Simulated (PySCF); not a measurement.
# CoH₄O₄ (-2): ligand-field states

What do calculations give for the ligand-field states of CoH₄O₄ (-2)?

Computed with PySCF 2.14.0 and routines of our own; the level stands in each step. Atoms count from 0.

## (1) The starting structure

9 atoms, charge -2, states of the metal's open shell are computed; geometry from: model geometry, bond lengths from ionic radii.

## (2) Ligand-field states: state-averaged CASSCF in water

Job settings and geometry (Å):

```
{"job": {"kind": "lf", "basis": {"metal": "x2c-TZVPall", "ligand": "x2c-SVPall"}, "nevpt": true, "solvent": "water"}, "charge": -2, "metal": "Co", "open_shell": "d7"}
Co     0.000000     0.000000     0.000000
O      1.128720     1.128720     1.128720
H      0.874803     2.006174     1.440489
O     -1.128720    -1.128720     1.128720
H     -0.874803    -2.006174     1.440489
O     -1.128720     1.128720    -1.128720
H     -2.006174     0.874803    -1.440489
O      1.128720    -1.128720    -1.128720
H      2.006174    -0.874803    -1.440489
```

With the program's defaults for keys left out, this is: state-averaged CASSCF of the metal d shell, SC-NEVPT2 on the averaged canonical orbitals, state-interaction spin-orbit coupling.

On the command line:

```
$ OMP_NUM_THREADS=1 python lf_run.py task.json out
```

One launch serves the whole session: the jobs run in the order shown.

Standard output:

```text
basis functions 124, electrons 65, active (7e, 5o)
stage 1: DIIS on the effective Fock matrix, level shift 0.30
cycle   1  E = -1682.6171485067  dE = -1.683e+03  max|g| = 4.781e+00
cycle   2  E = -1689.1241212083  dE = -6.507e+00  max|g| = 2.469e+00
cycle   3  E = -1689.5862775412  dE = -4.622e-01  max|g| = 3.430e+00
cycle   4  E = -1693.5605592464  dE = -3.974e+00  max|g| = 3.312e-01
cycle   5  E = -1693.7199128326  dE = -1.594e-01  max|g| = 1.764e-01
cycle   6  E = -1693.7608554393  dE = -4.094e-02  max|g| = 5.470e-02
cycle   7  E = -1693.7668942264  dE = -6.039e-03  max|g| = 2.349e-02
cycle   8  E = -1693.7673051704  dE = -4.109e-04  max|g| = 1.273e-02
cycle   9  E = -1693.7675785871  dE = -2.734e-04  max|g| = 1.295e-02
cycle  10  E = -1693.7679632429  dE = -3.847e-04  max|g| = 5.489e-03
cycle  11  E = -1693.7680010564  dE = -3.781e-05  max|g| = 2.759e-03
...
cycle  29  E = -1693.7680347198  dE =  4.544e-08  max|g| = 5.641e-04
cycle  30  E = -1693.7680345128  dE =  2.071e-07  max|g| = 5.446e-04
cycle  31  E = -1693.7680341573  dE =  3.555e-07  max|g| = 6.492e-04
cycle  32  E = -1693.7680339402  dE =  2.171e-07  max|g| = 7.566e-04
cycle  33  E = -1693.7680335266  dE =  4.136e-07  max|g| = 8.755e-04
cycle  34  E = -1693.7680330756  dE =  4.510e-07  max|g| = 1.091e-03
stage 2: quasi-Newton rotations from the point of smallest gradient
cycle  36  E = -1693.7680356954  dE = -1.183e-06  max|g| = 3.357e-04
cycle  37  E = -1693.7680357347  dE = -3.929e-08  max|g| = 3.196e-04
cycle  38  E = -1693.7680357666  dE = -3.183e-08  max|g| = 1.048e-05
cycle  39  E = -1693.7680357667  dE = -1.769e-10  max|g| = 4.416e-06
converged average energy = -1693.7680357667

 mult deg   label        CASSCF/cm-1   NEVPT2/cm-1
   4   1   4B                  0.0           0.0
   4   2   4E               3045.8        3621.6
   4   1   4B               4805.2        6153.0
   4   1   4A               6025.3        7319.4
   4   2   4E               6624.4        8193.0
   2   1   2B              20179.9       18785.1
   2   1   2A              20197.9       18800.1
   2   2   2E              20270.1       18897.4
   2   1   2A              20535.0       19194.7
   4   1   4A              21825.3       19799.1
   2   1   2A              21076.0       20305.9
   4   2   4E              22394.2       20560.1
   2   2   2E              22344.9       21647.0
   2   1   2B              22872.3       22484.8
   2   2   2E              26177.1       24054.0
   2   2   2E              26807.7       25050.5
   2   1   2B              26705.8       25208.6
   2   1   2A              26902.6       25591.6
   2   1   2A              27938.6       26432.5
   2   1   2B              28543.3       27280.8
   2   1   2A              28989.6       27294.7
   2   2   2E              29444.2       27746.3
   2   1   2B              30655.6       28761.9
   2   3   2T1             29969.5       29384.2
   2   2   2E              32209.7       31290.5
   2   1   2B              32818.8       32220.5
   2   1   2A              33965.0       33882.9
   2   1   2B              44869.2       40309.0
   2   2   2E              45709.6       41190.9
   2   1   2B              45827.2       41320.2
   2   1   2A              46412.8       42232.8
   2   2   2E              46727.5       42673.6
   2   1   2A              69169.9       60984.1
   2   1   2B              69657.6       61479.3
   2   2   2E              70260.2       62449.0
   2   1   2B              70934.4       63456.3

spin-orbit levels / cm-1
      0.00  x2  4B 0.97
     21.09  x2  4B 0.98
   3416.18  x2  4E 0.98
   3658.62  x2  4E 0.98
   3790.96  x2  4E 0.97
   3948.40  x2  4E 0.97
   6105.55  x2  4B 0.93 4E 0.06
   6209.98  x2  4B 0.94 4E 0.05
   7184.33  x2  4A 0.74 4E 0.23
   7375.84  x2  4A 0.91 4E 0.07
   8153.22  x2  4E 0.94 4A 0.03
   8515.17  x2  4E 0.76 4A 0.20
   8549.98  x2  4E 0.92 4A 0.07
   8724.16  x2  4E 0.93 4B 0.05
  18584.48  x2  2B 0.59 2E 0.39
  18673.13  x2  2E 0.51 2A 0.44
  18854.19  x2  2A 0.35 2A 0.34 2E 0.23
  19316.31  x2  2E 0.56 2B 0.39 4A 0.04
  19461.96  x2  2A 0.59 2A 0.20 2E 0.18
  19794.73  x2  4A 0.91 4E 0.08
  19817.01  x2  4A 0.90 4E 0.05
  20420.70  x2  4E 1.00
  20557.66  x2  4E 0.93 4A 0.03
  20574.49  x2  2A 0.86 2E 0.06 4E 0.05
  20701.87  x2  4E 0.93
  20950.11  x2  4E 0.88 4A 0.06 2A 0.03
  21556.43  x2  2E 0.98
  21837.30  x2  2E 0.89 2B 0.10
  22653.62  x2  2B 0.89 2E 0.10
  24067.61  x2  2E 0.91 2B 0.03
```

Run time: 5 s. Hardware: 1 thread of AMD EPYC 9R45, shared host; peak memory 0.32 GiB.

Key values:

```tsv
quantity	value
spin-orbit constant ζ	509 cm⁻¹
```

Powder susceptibility:

```tsv
T (K)	χT (cm³ K/mol)	μ(eff)
2	1.637	3.62
5	1.838	3.83
10	2.109	4.11
20	2.344	4.33
30	2.415	4.39
50	2.459	4.43
75	2.480	4.45
100	2.493	4.46
150	2.515	4.49
200	2.536	4.50
250	2.558	4.52
300	2.579	4.54
```

## (3) Ligand-field states: state-averaged CASSCF (bond length × 0.92) in water

Job settings and geometry (Å):

```
{"job": {"kind": "lf", "basis": {"metal": "x2c-TZVPall", "ligand": "x2c-SVPall"}, "nevpt": true, "solvent": "water", "reuse": true}, "charge": -2, "metal": "Co", "open_shell": "d7"}
Co     0.000000     0.000000     0.000000
O      1.038422     1.038422     1.038422
H      0.784506     1.915877     1.350192
O     -1.038422    -1.038422     1.038422
H     -0.784506    -1.915877     1.350192
O     -1.038422     1.038422    -1.038422
H     -1.915877     0.784506    -1.350192
O      1.038422    -1.038422    -1.038422
H      1.915877    -0.784506    -1.350192
```

Level: state-averaged CASSCF of the metal d shell, SC-NEVPT2 on the averaged canonical orbitals, state-interaction spin-orbit coupling.

Standard output:

```text
basis functions 124, electrons 65, active (7e, 5o)
start from the orbitals of the previous structure
stage 1: DIIS on the effective Fock matrix, level shift 0.30
cycle   1  E = -1691.7066192024  dE = -1.692e+03  max|g| = 4.486e+00
cycle   2  E = -1693.6085497871  dE = -1.902e+00  max|g| = 3.737e-01
cycle   3  E = -1693.6849147675  dE = -7.636e-02  max|g| = 1.137e-01
cycle   4  E = -1693.6975400647  dE = -1.263e-02  max|g| = 7.560e-02
cycle   5  E = -1693.7030173243  dE = -5.477e-03  max|g| = 2.537e-02
cycle   6  E = -1693.7047938084  dE = -1.776e-03  max|g| = 1.579e-02
cycle   7  E = -1693.7053936730  dE = -5.999e-04  max|g| = 8.439e-03
cycle   8  E = -1693.7055567911  dE = -1.631e-04  max|g| = 5.689e-03
cycle   9  E = -1693.7056208098  dE = -6.402e-05  max|g| = 3.836e-03
cycle  10  E = -1693.7056306099  dE = -9.800e-06  max|g| = 2.467e-03
cycle  11  E = -1693.7056343295  dE = -3.720e-06  max|g| = 1.599e-03
cycle  12  E = -1693.7056361401  dE = -1.811e-06  max|g| = 1.002e-03
cycle  13  E = -1693.7056365210  dE = -3.810e-07  max|g| = 6.045e-04
cycle  14  E = -1693.7056367332  dE = -2.122e-07  max|g| = 3.608e-04
cycle  15  E = -1693.7056367924  dE = -5.923e-08  max|g| = 2.142e-04
cycle  16  E = -1693.7056368057  dE = -1.332e-08  max|g| = 1.191e-04
cycle  17  E = -1693.7056368165  dE = -1.074e-08  max|g| = 6.606e-05
cycle  18  E = -1693.7056368198  dE = -3.271e-09  max|g| = 3.584e-05
cycle  19  E = -1693.7056368214  dE = -1.668e-09  max|g| = 1.969e-05
cycle  20  E = -1693.7056368220  dE = -6.132e-10  max|g| = 1.063e-05
cycle  21  E = -1693.7056368223  dE = -2.226e-10  max|g| = 6.960e-06
converged average energy = -1693.7056368223

 mult deg   label        CASSCF/cm-1   NEVPT2/cm-1
   4   1   4B                  0.0           0.0
   4   2   4E               4397.5        5050.9
   4   1   4B               7355.3        9226.2
   4   1   4A               8796.0       10365.3
   4   2   4E               9789.0       11766.2
   2   2   2E              20066.6       18293.1
   2   1   2A              20216.5       18573.4
   2   1   2B              20236.0       18605.3
   2   1   2A              20386.7       18667.7
   2   1   2A              21798.7       20922.7
   4   1   4A              23402.9       21623.8
   2   2   2E              23602.5       22774.2
   4   2   4E              24269.4       22803.3
   2   1   2B              24474.8       23782.2
   2   2   2E              26790.3       24769.1
   2   2   2E              27507.6       25771.7
   2   1   2B              27556.4       26489.1
   2   1   2A              28972.8       27760.8
   2   1   2A              28501.8       27832.4
   2   1   2B              29794.1       28629.5
   2   1   2A              30918.7       29343.1
   2   2   2E              31477.4       29976.1
   2   1   2B              32593.7       30999.8
   2   1   2A              32442.5       31939.1
   2   2   2E              32735.4       33017.4
   2   2   2E              35465.9       35355.9
   2   1   2B              36543.4       36716.4
   2   1   2A              38320.0       39106.4
   2   1   2B              45234.5       40786.7
   2   2   2E              46564.4       42080.8
   2   1   2B              46649.3       42082.0
   2   1   2A              47873.3       43945.5
   2   2   2E              48413.5       44705.1
   2   1   2A              69482.6       61364.7
   2   1   2B              70110.5       61923.7
   2   2   2E              71339.9       63715.7
   2   1   2B              72362.1       65236.6

spin-orbit levels / cm-1
      0.00  x2  4B 0.98
     16.65  x2  4B 0.99
   4838.77  x2  4E 0.99
   5056.09  x2  4E 0.99
   5200.68  x2  4E 0.99
   5341.30  x2  4E 0.98
   9159.71  x2  4B 0.95 4E 0.04
   9253.34  x2  4B 0.96
  10275.56  x2  4A 0.86 4E 0.12
  10394.94  x2  4A 0.95 4E 0.04
  11666.84  x2  4E 0.96
  11946.00  x2  4E 0.87 4A 0.10
  12029.69  x2  4E 0.95 4A 0.04
  12194.18  x2  4E 0.96 4B 0.03
  18189.38  x2  2E 0.70 2B 0.29
  18193.26  x2  2E 0.83 2A 0.10 2A 0.04
  18513.97  x2  2A 0.62 2A 0.36
  18888.80  x2  2B 0.70 2E 0.29
  18962.19  x2  2A 0.53 2A 0.33 2E 0.13
  21097.28  x2  2A 0.91 4A 0.05
  21599.37  x2  4A 0.96
  21637.81  x2  4A 0.90 4E 0.04 2A 0.04
  22638.89  x2  4E 0.99
  22688.72  x2  2E 0.97
  22719.87  x2  4E 0.87 2E 0.08
  22875.30  x2  4E 0.95
  22979.40  x2  2E 0.87 4E 0.09 2B 0.03
  23115.10  x2  4E 0.95
  23879.99  x2  2B 0.94 2E 0.03
  24889.55  x2  2E 0.92
```

It took 3 s on 1 thread of AMD EPYC 9R45, shared host; peak memory 0.35 GiB.

From this job:

```tsv
quantity	value
spin-orbit constant ζ	500 cm⁻¹
```

Powder susceptibility:

```tsv
T (K)	χT (cm³ K/mol)	μ(eff)
2	1.543	3.51
20	2.203	4.20
100	2.296	4.29
300	2.353	4.34
```

## (4) Ligand-field states: state-averaged CASSCF (bond length × 0.96) in water

Job settings and geometry (Å):

```
{"job": {"kind": "lf", "basis": {"metal": "x2c-TZVPall", "ligand": "x2c-SVPall"}, "nevpt": true, "solvent": "water", "reuse": true}, "charge": -2, "metal": "Co", "open_shell": "d7"}
Co     0.000000     0.000000     0.000000
O      1.083571     1.083571     1.083571
H      0.829655     1.961025     1.395340
O     -1.083571    -1.083571     1.083571
H     -0.829655    -1.961025     1.395340
O     -1.083571     1.083571    -1.083571
H     -1.961025     0.829655    -1.395340
O      1.083571    -1.083571    -1.083571
H      1.961025    -0.829655    -1.395340
```

Level: state-averaged CASSCF of the metal d shell, SC-NEVPT2 on the averaged canonical orbitals, state-interaction spin-orbit coupling.

Standard output:

```text
basis functions 124, electrons 65, active (7e, 5o)
start from the orbitals of the previous structure
stage 1: DIIS on the effective Fock matrix, level shift 0.30
cycle   1  E = -1693.1256302449  dE = -1.693e+03  max|g| = 2.802e+00
cycle   2  E = -1693.7206151111  dE = -5.950e-01  max|g| = 2.323e-01
cycle   3  E = -1693.7442322622  dE = -2.362e-02  max|g| = 3.954e-02
cycle   4  E = -1693.7464732469  dE = -2.241e-03  max|g| = 1.499e-02
cycle   5  E = -1693.7469752481  dE = -5.020e-04  max|g| = 1.835e-02
cycle   6  E = -1693.7471671985  dE = -1.920e-04  max|g| = 1.630e-02
cycle   7  E = -1693.7476205640  dE = -4.534e-04  max|g| = 5.427e-03
cycle   8  E = -1693.7477138796  dE = -9.332e-05  max|g| = 4.603e-03
cycle   9  E = -1693.7477461248  dE = -3.225e-05  max|g| = 2.742e-03
cycle  10  E = -1693.7477569421  dE = -1.082e-05  max|g| = 1.822e-03
...
cycle  34  E = -1693.7477642333  dE =  1.802e-08  max|g| = 2.413e-04
cycle  35  E = -1693.7477642107  dE =  2.260e-08  max|g| = 2.759e-04
cycle  36  E = -1693.7477641826  dE =  2.811e-08  max|g| = 2.729e-04
cycle  37  E = -1693.7477641479  dE =  3.469e-08  max|g| = 3.386e-04
cycle  38  E = -1693.7477641131  dE =  3.483e-08  max|g| = 3.333e-04
cycle  39  E = -1693.7477640565  dE =  5.659e-08  max|g| = 2.754e-04
cycle  40  E = -1693.7477640107  dE =  4.577e-08  max|g| = 3.398e-04
stage 2: quasi-Newton rotations from the point of smallest gradient
cycle  42  E = -1693.7477643646  dE = -2.905e-08  max|g| = 4.069e-05
cycle  43  E = -1693.7477643654  dE = -7.935e-10  max|g| = 4.693e-05
cycle  44  E = -1693.7477643661  dE = -7.365e-10  max|g| = 2.082e-06
converged average energy = -1693.7477643661

 mult deg   label        CASSCF/cm-1   NEVPT2/cm-1
   4   1   4B                  0.0           0.0
   4   2   4E               3651.4        4265.2
   4   1   4B               5925.0        7500.6
   4   1   4A               7260.4        8683.7
   4   2   4E               8032.8        9790.5
   2   3   2T1             20235.2       18698.7
   2   1   2B              20231.3       18729.6
   2   1   2A              20527.6       19009.6
   4   1   4A              22518.5       20594.5
   2   1   2A              21430.4       20633.7
   4   2   4E              23216.2       21532.6
   2   2   2E              22938.9       22194.3
   2   1   2B              23651.0       23213.6
   2   2   2E              26473.2       24419.5
   2   2   2E              27100.8       25323.3
   2   1   2B              27040.2       25647.0
   2   1   2A              27582.5       26571.2
   2   1   2A              28392.6       26979.7
   2   1   2B              29118.2       27876.6
   2   1   2A              29843.8       28197.1
   2   2   2E              30360.2       28726.4
   2   1   2B              31509.3       29760.7
   2   1   2A              31065.1       30299.7
   2   2   2E              31173.9       31109.1
   2   2   2E              33628.2       33083.0
   2   1   2B              34440.9       34224.5
   2   1   2A              35879.7       36223.6
   2   1   2B              45045.9       40527.9
   2   2   2E              46101.5       41591.9
   2   1   2B              46214.0       41683.0
   2   1   2A              47051.5       42976.4
   2   2   2E              47459.3       43547.4
   2   1   2A              69301.3       61118.4
   2   1   2B              69863.3       61665.2
   2   2   2E              70721.3       62978.8
   2   1   2B              71550.4       64209.3

spin-orbit levels / cm-1
      0.00  x2  4B 0.98
     18.89  x2  4B 0.99
   4055.97  x2  4E 0.98
   4285.47  x2  4E 0.98
   4425.53  x2  4E 0.98
   4573.15  x2  4E 0.98
   7443.80  x2  4B 0.94 4E 0.05
   7542.58  x2  4B 0.95 4E 0.04
   8572.67  x2  4A 0.80 4E 0.17
   8726.26  x2  4A 0.93 4E 0.05
   9718.74  x2  4E 0.95
  10038.39  x2  4E 0.82 4A 0.15
  10101.82  x2  4E 0.94 4A 0.05
  10270.60  x2  4E 0.95 4B 0.04
  18470.84  x2  2T1 0.49 2B 0.49
  18532.57  x2  2T1 0.93 2A 0.03
  18704.83  x2  2T1 0.63 2A 0.34
  19159.94  x2  2B 0.49 2T1 0.49
  19280.34  x2  2A 0.60 2T1 0.38
  20565.40  x2  4A 0.87 2A 0.07 4E 0.05
  20588.85  x2  4A 0.95
  20887.52  x2  2A 0.86 4A 0.06 2T1 0.04
  21379.47  x2  4E 1.00
  21497.64  x2  4E 0.94
  21639.49  x2  4E 0.95
  21876.88  x2  4E 0.92 4A 0.05
  22105.65  x2  2E 0.96
  22389.93  x2  2E 0.93 2B 0.05
  23339.89  x2  2B 0.93 2E 0.05
  24471.45  x2  2E 0.91 2B 0.04
```

It took 4.2 s on 1 thread of AMD EPYC 9R45, shared host; peak memory 0.35 GiB.

Key values:

```tsv
quantity	value
spin-orbit constant ζ	505 cm⁻¹
```

Powder susceptibility:

```tsv
T (K)	χT (cm³ K/mol)	μ(eff)
2	1.585	3.56
20	2.269	4.26
100	2.389	4.37
300	2.460	4.43
```

## (5) Ligand-field states: state-averaged CASSCF (bond length × 1.04) in water

Job settings and geometry (Å):

```
{"job": {"kind": "lf", "basis": {"metal": "x2c-TZVPall", "ligand": "x2c-SVPall"}, "nevpt": true, "solvent": "water", "reuse": true}, "charge": -2, "metal": "Co", "open_shell": "d7"}
Co     0.000000     0.000000     0.000000
O      1.173868     1.173868     1.173869
H      0.919952     2.051323     1.485638
O     -1.173868    -1.173868     1.173869
H     -0.919952    -2.051323     1.485638
O     -1.173868     1.173868    -1.173869
H     -2.051323     0.919952    -1.485638
O      1.173868    -1.173868    -1.173869
H      2.051323    -0.919952    -1.485638
```

Level: state-averaged CASSCF of the metal d shell, SC-NEVPT2 on the averaged canonical orbitals, state-interaction spin-orbit coupling.

Standard output:

```text
basis functions 124, electrons 65, active (7e, 5o)
start from the orbitals of the previous structure
stage 1: DIIS on the effective Fock matrix, level shift 0.30
cycle   1  E = -1692.4645063437  dE = -1.692e+03  max|g| = 3.403e+00
cycle   2  E = -1693.6995227353  dE = -1.235e+00  max|g| = 3.032e-01
cycle   3  E = -1693.7605888266  dE = -6.107e-02  max|g| = 6.523e-02
cycle   4  E = -1693.7631633471  dE = -2.575e-03  max|g| = 5.575e-02
cycle   5  E = -1693.7696092891  dE = -6.446e-03  max|g| = 3.360e-02
cycle   6  E = -1693.7681146661  dE =  1.495e-03  max|g| = 4.681e-02
cycle   7  E = -1693.7698756196  dE = -1.761e-03  max|g| = 3.172e-02
cycle   8  E = -1693.7709829668  dE = -1.107e-03  max|g| = 2.674e-02
cycle   9  E = -1693.7717949333  dE = -8.120e-04  max|g| = 1.980e-02
cycle  10  E = -1693.7721274619  dE = -3.325e-04  max|g| = 1.267e-02
cycle  11  E = -1693.7723398050  dE = -2.123e-04  max|g| = 9.648e-03
cycle  12  E = -1693.7722741046  dE =  6.570e-05  max|g| = 1.007e-02
cycle  13  E = -1693.7721580002  dE =  1.161e-04  max|g| = 1.243e-02
cycle  14  E = -1693.7719510038  dE =  2.070e-04  max|g| = 1.564e-02
cycle  15  E = -1693.7715202698  dE =  4.307e-04  max|g| = 2.120e-02
cycle  16  E = -1693.7707168039  dE =  8.035e-04  max|g| = 2.841e-02
stage 2: quasi-Newton rotations from the point of smallest gradient
cycle  18  E = -1693.7725458050  dE = -2.060e-04  max|g| = 4.794e-03
cycle  19  E = -1693.7725567017  dE = -1.090e-05  max|g| = 4.465e-03
cycle  20  E = -1693.7725635308  dE = -6.829e-06  max|g| = 2.182e-04
cycle  21  E = -1693.7725636296  dE = -9.888e-08  max|g| = 8.244e-05
cycle  22  E = -1693.7725636503  dE = -2.070e-08  max|g| = 4.964e-05
cycle  23  E = -1693.7725636525  dE = -2.138e-09  max|g| = 7.841e-06
converged average energy = -1693.7725636525

 mult deg   label        CASSCF/cm-1   NEVPT2/cm-1
   4   1   4B                  0.0           0.0
   4   2   4E               2552.0        3093.0
   4   1   4B               3921.2        5088.6
   4   1   4A               5025.8        6206.2
   4   2   4E               5490.1        6897.1
   2   1   2B              20098.8       18791.4
   2   1   2A              20127.9       18822.7
   2   2   2E              20219.5       18980.0
   4   1   4A              21275.5       19174.1
   2   1   2A              20453.8       19256.1
   4   2   4E              21742.4       19799.5
   2   1   2A              20752.6       19978.4
   2   2   2E              21823.8       21145.5
   2   1   2B              22199.2       21782.0
   2   2   2E              25930.9       23732.7
   2   1   2A              26409.9       24852.1
   2   2   2E              26573.4       24865.8
   2   1   2B              26455.9       24945.3
   2   1   2A              27565.9       26038.1
   2   1   2A              28304.0       26574.1
   2   1   2B              28047.3       26803.7
   2   2   2E              28691.6       27021.1
   2   1   2A              29090.8       27927.9
   2   1   2B              29982.1       27954.4
   2   2   2E              29037.7       28310.1
   2   2   2E              31116.5       29874.8
   2   1   2B              31574.2       30613.0
   2   1   2A              32472.4       31991.4
   2   1   2B              44707.4       40121.6
   2   2   2E              45378.5       40855.2
   2   1   2B              45490.5       40995.4
   2   1   2A              45910.3       41653.5
   2   2   2E              46157.3       42001.0
   2   1   2A              69066.1       60902.2
   2   1   2B              69481.6       61335.0
   2   2   2E              69910.9       62075.3
   2   1   2B              70460.8       62894.6

spin-orbit levels / cm-1
      0.00  x2  4B 0.96 4E 0.04
     23.10  x2  4B 0.97
   2891.74  x2  4E 0.97
   3147.90  x2  4E 0.97
   3268.86  x2  4E 0.96
   3440.18  x2  4E 0.95
   5052.66  x2  4B 0.91 4E 0.07
   5161.61  x2  4B 0.92 4E 0.06
   6048.59  x2  4A 0.67 4E 0.29
   6279.11  x2  4A 0.88 4E 0.09
   6893.48  x2  4E 0.93 4A 0.04
   7297.77  x2  4E 0.70 4A 0.26
   7299.29  x2  4E 0.90 4A 0.09
   7479.57  x2  4E 0.91 4B 0.06
  18622.24  x2  2B 0.63 2E 0.35
  18710.12  x2  2A 0.53 2E 0.41
  18911.23  x2  2A 0.35 2E 0.29 2A 0.23
  19161.90  x2  4A 0.87 2E 0.05 2B 0.04
  19182.78  x2  4A 0.88 4E 0.10
  19425.13  x2  2E 0.53 2B 0.30 4E 0.11
  19501.92  x2  2A 0.50 2A 0.19 2E 0.17
  19678.50  x2  4E 0.99
  19841.26  x2  4E 0.85 2E 0.06 4A 0.05
  19992.93  x2  4E 0.83 2A 0.07 2E 0.04
  20174.46  x2  4E 0.74 2A 0.18 4A 0.06
  20348.50  x2  2A 0.66 4E 0.17 2A 0.07
  21064.22  x2  2E 0.97
  21320.64  x2  2E 0.81 2B 0.17
  22009.30  x2  2B 0.81 2E 0.18
  23730.58  x2  2E 0.92
```

Run time: 3.1 s. Hardware: 1 thread of AMD EPYC 9R45, shared host; peak memory 0.35 GiB.

From this job:

```tsv
quantity	value
spin-orbit constant ζ	512 cm⁻¹
```

Powder susceptibility:

```tsv
T (K)	χT (cm³ K/mol)	μ(eff)
2	1.698	3.69
20	2.427	4.41
100	2.608	4.57
300	2.711	4.66
```

[end of part 1 of 2]
